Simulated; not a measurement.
# Sc4Si: properties of a relaxed candidate, part 3 of 3

Aim: for this structure of Sc4Si, compute bands, density of states and charges, tighten the relaxation and compute its phonons.

DFT PBE, scalar-relativistic, plane waves, PAW.

### 4 Phonons on a q mesh

The input, input.yaml:

```yaml
crystal:
  lattice:
    - [5.7009637485, 0.0083735388, -0.0049270273]
    - [2.6989854426, 5.0218866561, 0.0084145201]
    - [2.1188110951, 1.2486006953, 7.6758273569]
  atoms:
    - { symbol: Sc, position: [0.8296910765, 0.3296332607, 0.5009393711] }
    - { symbol: Sc, position: [0.0932737488, 0.0931718422, 0.1248549347] }
    - { symbol: Sc, position: [0.4511412499, 0.95126917, 0.7019476356] }
    - { symbol: Sc, position: [0.5932347199, 0.5931091672, 0.1249217026] }
    - { symbol: Sc, position: [0.5488587501, 0.04873083, 0.2980523644] }
    - { symbol: Sc, position: [0.4067652801, 0.4068908328, 0.8750782974] }
    - { symbol: Sc, position: [0.1703089235, 0.6703667393, 0.4990606289] }
    - { symbol: Sc, position: [0.9067262512, 0.9068281578, 0.8751450653] }
    - { symbol: Si, position: [0.9248098471, 0.4248511034, 0.7985756704] }
    - { symbol: Si, position: [0.0751901529, 0.5751488966, 0.2014243296] }
basis:
  ecutwfc: 420
kpoints:
  mp_grid: { grid: [8, 8, 6] }
hamiltonian:
  xc: pbe
scf:
  occupations: { method: fermi_dirac, width: 0.15 }
output:
  eigenvalues: true
phonons:
  method: dfpt
  eigenvectors: true
  qmesh: [2, 2, 1]
  temperatures: { t_max: 1000, t_step: 100 }
  qpath:
    path:
      - [[0.0, 0.0, 0.0], [-0.5, 0.0, 0.0]]
      - [[0.0, 0.0, -0.5], [0.0, 0.0, 0.0], [0.0, -0.5, 0.0]]
      - [[-0.5, -0.5, -0.5], [0.0, 0.0, 0.0], [0.0, -0.5, -0.5]]
      - [[-0.5, -0.5, 0.0], [0.0, 0.0, 0.0], [-0.5, 0.0, -0.5]]
    npoints: 8
```

Command:

```
dft run input.yaml --threads 4 --pin off --max-ram 8192MiB --backend cpu --events-out ev --progress --plain --runs-dir out
```

What it wrote:

```text
Warning: RAYON_NUM_THREADS=4 ignored (pool sized by the plan → 4); use --threads N
band count auto-derived: 60 (N_el = 96.0; filled up to band 48; 58 by the electrons, moments and atoms)
Engine: dft, aarch64-unknown-linux-gnu
Pseudopotentials: kind: paw
Pseudopotential: Sc, paw, valence charge 11, recommended cutoff 420 eV (normal), Sc.paw
Pseudopotential: Si, paw, valence charge 4, recommended cutoff 420 eV (normal), Si.paw
Functional definition: PBE
  parameter kappa = 0.804
  parameter beta = 0.06672455060314922
  exchange = pbe_x(kappa = kappa, mu = beta*pi^2/3)
  correlation = pbe_c(beta = beta)
Crystal: 10 atoms, lattice volume = 219.558 Å³
Basis set: ecut = 420 eV, 4297 PW (Γ), exchange–correlation on 80×80×108 points (8 copies of the dense FFT grid, shifted against one another)
Bands: 60, of which v1, the nominal top of the filled ones, is band 48 counted from 1 (47 counted from 0)
Symmetry: 2 space group operations
k-points: 196 of 384
Non-local potential: Sc, projectors of the file, l = 0: 3, l = 1: 2, l = 2: 3, l = 3: 1
Non-local potential: Si, projectors of the file, l = 0: 2, l = 1: 2, l = 2: 2
PAW form: soft (Blöchl's): semilocal exchange-correlation on the pseudo side does not see the compensation charge
PAW one-centre angular grid: Sc, 590 points (default); XC on 64 Gauss nodes
PAW one-centre angular grid: Si, 110 points (default); XC on 64 Gauss nodes
Initial density: superposition of atomic densities (neutral atoms: chi_scale 0, normalization atom), corrected by the library's trained network
Initial wavefunctions: pseudopotential atomic-orbital guess
Functional: x = pbe(κ = 0.804, μ = 0.2195149727645171), c = pbe(β = 0.06672455060314922)
SCF iter   1: F=—  HF=-18361.984675 eV  |F-HF|=—  |Δ(HF+E_count)|=         —  Δρ=4.32e-3  dr2=1.41e-1  ethr=1.77e-3  ⟨swp⟩=6.5  Hψ=48610  notcnv=0
preconditioner: auto → Kerker (q_TF=auto, 2.377 Å⁻¹)  [metal: Δε(μ)=0.002 eV  Ē_g=3.235 eV  σ=0.150 eV  W_gap=0.00  n_scr=46 (ndim 8)  ℏωp=14.2 eV  f_vac=0.000  D(μ)=13.62/eV (n_scr^D=140)]
SCF iter   2: F=—  HF=-18361.978729 eV  |F-HF|=—  |Δ(HF+E_count)|=   5.95e-3  Δρ=1.89e-3  dr2=1.97e-2  ethr=1.47e-4  ⟨swp⟩=1.1  Hψ=13555  notcnv=0
SCF iter   3: F=—  HF=-18361.977443 eV  |F-HF|=—  |Δ(HF+E_count)|=   1.29e-3  Δρ=5.34e-4  dr2=8.28e-4  ethr=2.05e-5  ⟨swp⟩=2.0  Hψ=13079  notcnv=0
SCF iter   4: F=—  HF=-18361.977447 eV  |F-HF|=—  |Δ(HF+E_count)|=   3.91e-6  Δρ=1.69e-4  dr2=9.04e-5  ethr=8.62e-7  ⟨swp⟩=2.0  Hψ=15876  notcnv=0
SCF iter   5: F=—  HF=-18361.977436 eV  |F-HF|=—  |Δ(HF+E_count)|=   1.10e-5  Δρ=3.45e-5  dr2=3.32e-6  ethr=9.42e-8  ⟨swp⟩=2.6  Hψ=20962  notcnv=0
SCF iter   6: F=—  HF=-18361.977617 eV  |F-HF|=—  |Δ(HF+E_count)|=   1.81e-4  Δρ=8.79e-6  dr2=2.25e-7  ethr=3.46e-9  ⟨swp⟩=2.1  Hψ=14751  notcnv=0
SCF iter   7: F=—  HF=-18361.977617 eV  |F-HF|=—  |Δ(HF+E_count)|=   6.54e-9  Δρ=2.46e-6  dr2=1.97e-8  ethr=2.34e-10  ⟨swp⟩=2.9  Hψ=23950  notcnv=0
SCF iter   8: F=—  HF=-18361.977617 eV  |F-HF|=—  |Δ(HF+E_count)|=   2.98e-9  Δρ=6.41e-7  dr2=1.49e-9  ethr=2.05e-11  ⟨swp⟩=2.1  Hψ=18393  notcnv=0
SCF iter   9: F=—  HF=-18361.977617 eV  |F-HF|=—  |Δ(HF+E_count)|=  1.60e-10  Δρ=1.54e-7  dr2=8.01e-11  ethr=1.55e-12  ⟨swp⟩=2.7  Hψ=20754  notcnv=0
SCF iter  10: F=-18361.977617 eV  HF=-18361.977617 eV  |F-HF|=0.00e0  |Δ(HF+E_count)|=  3.64e-12  Δρ=3.09e-8  dr2=1.98e-12  ethr=1.00e-12  ⟨swp⟩=6.0  Hψ=49068  notcnv=0
SCF 1 converged in 10 iterations: F = -18361.977617 eV  dr2 = 1.98e-12
phonons: the bands overlap, so this run is a metal and interpolates without the dipole-dipole term. If the crystal is really an insulator or semiconductor, its LO-TO splitting is missing
NSCF: frozen V_eff on 196 k-points
NSCF: frozen V_eff on 196 k-points
DFPT response loops at q = (0, 0, 0) (fractional): preconditioner auto → Kerker (q_TF=auto, 2.377 Å⁻¹) (partly filled bands, converged f_vac=0.000); β = 1.00, the filter's whole step (`scf.mixing.beta` (0.50) is not read by the response loops under this deck's `scf.mixing.preconditioner`; to damp them name `kerker` or `kerker_dos`, under which they read `scf.mixing.beta`, and type it under 1.00, their step now; both keys bind the ground state too); Broyden in place of MSR1
NSCF: frozen V_eff on 392 k-points
DFPT response loops at q = (0, -0.5, 0) (fractional): mixed as the last ones told, above
```

It took 51 min on 4 threads of Arm Neoverse V1, shared host.

Time ran out before the run ended; nothing from it is used below.

### 5 Phonons at the zone centre

input.yaml: that of step 4 with these lines changed.

```diff
@@ -29,10 +29 @@
   eigenvectors: true
-  qmesh: [2, 2, 1]
-  temperatures: { t_max: 1000, t_step: 100 }
-  qpath:
-    path:
-      - [[0.0, 0.0, 0.0], [-0.5, 0.0, 0.0]]
-      - [[0.0, 0.0, -0.5], [0.0, 0.0, 0.0], [0.0, -0.5, 0.0]]
-      - [[-0.5, -0.5, -0.5], [0.0, 0.0, 0.0], [0.0, -0.5, -0.5]]
-      - [[-0.5, -0.5, 0.0], [0.0, 0.0, 0.0], [-0.5, 0.0, -0.5]]
-    npoints: 8
```

Command:

```
dft run input.yaml --threads 4 --pin off --max-ram 8192MiB --backend cpu --events-out ev --progress --plain --runs-dir out
```

What it wrote:

```text
Warning: RAYON_NUM_THREADS=4 ignored (pool sized by the plan → 4); use --threads N
band count auto-derived: 60 (N_el = 96.0; filled up to band 48; 58 by the electrons, moments and atoms)
Engine: dft, aarch64-unknown-linux-gnu
Pseudopotentials: kind: paw
Pseudopotential: Sc, paw, valence charge 11, recommended cutoff 420 eV (normal), Sc.paw
Pseudopotential: Si, paw, valence charge 4, recommended cutoff 420 eV (normal), Si.paw
Functional definition: PBE
  parameter kappa = 0.804
  parameter beta = 0.06672455060314922
  exchange = pbe_x(kappa = kappa, mu = beta*pi^2/3)
  correlation = pbe_c(beta = beta)
Crystal: 10 atoms, lattice volume = 219.558 Å³
Basis set: ecut = 420 eV, 4297 PW (Γ), exchange–correlation on 80×80×108 points (8 copies of the dense FFT grid, shifted against one another)
Bands: 60, of which v1, the nominal top of the filled ones, is band 48 counted from 1 (47 counted from 0)
Symmetry: 2 space group operations
k-points: 196 of 384 (irreducible under 1 space group operation, time reversal used)
Non-local potential: Sc, projectors of the file, l = 0: 3, l = 1: 2, l = 2: 3, l = 3: 1
Non-local potential: Si, projectors of the file, l = 0: 2, l = 1: 2, l = 2: 2
PAW form: soft (Blöchl's): semilocal exchange-correlation on the pseudo side does not see the compensation charge
PAW one-centre angular grid: Sc, 590 points (default); XC on 64 Gauss nodes
PAW one-centre angular grid: Si, 110 points (default); XC on 64 Gauss nodes
Initial density: superposition of atomic densities (neutral atoms: chi_scale 0, normalization atom), corrected by the library's trained network
Initial wavefunctions: pseudopotential atomic-orbital guess
Functional: x = pbe(κ = 0.804, μ = 0.2195149727645171), c = pbe(β = 0.06672455060314922)
SCF iter   1: F=—  HF=-18361.984675 eV  |F-HF|=—  |Δ(HF+E_count)|=         —  Δρ=4.32e-3  dr2=1.41e-1  ethr=1.77e-3  ⟨swp⟩=6.5  Hψ=48610  notcnv=0
preconditioner: auto → Kerker (q_TF=auto, 2.377 Å⁻¹)  [metal: Δε(μ)=0.002 eV  Ē_g=3.235 eV  σ=0.150 eV  W_gap=0.00  n_scr=46 (ndim 8)  ℏωp=14.2 eV  f_vac=0.000  D(μ)=13.62/eV (n_scr^D=140)]
SCF iter   2: F=—  HF=-18361.978729 eV  |F-HF|=—  |Δ(HF+E_count)|=   5.95e-3  Δρ=1.89e-3  dr2=1.97e-2  ethr=1.47e-4  ⟨swp⟩=1.1  Hψ=13555  notcnv=0
SCF iter   3: F=—  HF=-18361.977443 eV  |F-HF|=—  |Δ(HF+E_count)|=   1.29e-3  Δρ=5.34e-4  dr2=8.28e-4  ethr=2.05e-5  ⟨swp⟩=2.0  Hψ=13079  notcnv=0
SCF iter   4: F=—  HF=-18361.977447 eV  |F-HF|=—  |Δ(HF+E_count)|=   3.91e-6  Δρ=1.69e-4  dr2=9.04e-5  ethr=8.62e-7  ⟨swp⟩=2.0  Hψ=15876  notcnv=0
SCF iter   5: F=—  HF=-18361.977436 eV  |F-HF|=—  |Δ(HF+E_count)|=   1.10e-5  Δρ=3.45e-5  dr2=3.32e-6  ethr=9.42e-8  ⟨swp⟩=2.6  Hψ=20962  notcnv=0
SCF iter   6: F=—  HF=-18361.977617 eV  |F-HF|=—  |Δ(HF+E_count)|=   1.81e-4  Δρ=8.79e-6  dr2=2.25e-7  ethr=3.46e-9  ⟨swp⟩=2.1  Hψ=14751  notcnv=0
SCF iter   7: F=—  HF=-18361.977617 eV  |F-HF|=—  |Δ(HF+E_count)|=   6.54e-9  Δρ=2.46e-6  dr2=1.97e-8  ethr=2.34e-10  ⟨swp⟩=2.9  Hψ=23950  notcnv=0
SCF iter   8: F=—  HF=-18361.977617 eV  |F-HF|=—  |Δ(HF+E_count)|=   2.98e-9  Δρ=6.41e-7  dr2=1.49e-9  ethr=2.05e-11  ⟨swp⟩=2.1  Hψ=18393  notcnv=0
SCF iter   9: F=—  HF=-18361.977617 eV  |F-HF|=—  |Δ(HF+E_count)|=  1.60e-10  Δρ=1.54e-7  dr2=8.01e-11  ethr=1.55e-12  ⟨swp⟩=2.7  Hψ=20754  notcnv=0
SCF iter  10: F=-18361.977617 eV  HF=-18361.977617 eV  |F-HF|=0.00e0  |Δ(HF+E_count)|=  3.64e-12  Δρ=3.09e-8  dr2=1.98e-12  ethr=1.00e-12  ⟨swp⟩=6.0  Hψ=49068  notcnv=0
SCF 1 converged in 10 iterations: F = -18361.977617 eV  dr2 = 1.98e-12
DFPT response loops at Γ: preconditioner auto → Kerker (q_TF=auto, 2.377 Å⁻¹) (partly filled bands, converged f_vac=0.000); β = 1.00, the filter's whole step (`scf.mixing.beta` (0.50) is not read by the response loops under this deck's `scf.mixing.preconditioner`; to damp them name `kerker` or `kerker_dos`, under which they read `scf.mixing.beta`, and type it under 1.00, their step now; both keys bind the ground state too); Broyden in place of MSR1
the run's response loops start from zero, take more passes and end by a threshold: the memory limit or budget leaves too little room for the subspace of the ground state's own states beside the solves, or none could be made (phonons.method)
```

Wall time 17 min (4 threads of Arm Neoverse V1, shared host).

Time ran out before the run ended; nothing from it is used below.

### 6 Outcome

The summary covers parts 1 to 3.

```
                 quantity                          value
                      gap                   none (metal)
states at the Fermi level          12.74 per eV per cell
            Bader charges  Sc +0.42 to +0.93, Si -2.52 e
```

In words: Bands cross the Fermi level: a metal at this level of theory. Of the projected weight within 0.25 eV of the Fermi level, the largest part is Sc 3d (91 %). Bader charges reach 2.5 e, so charge transfer in this metal is strong.
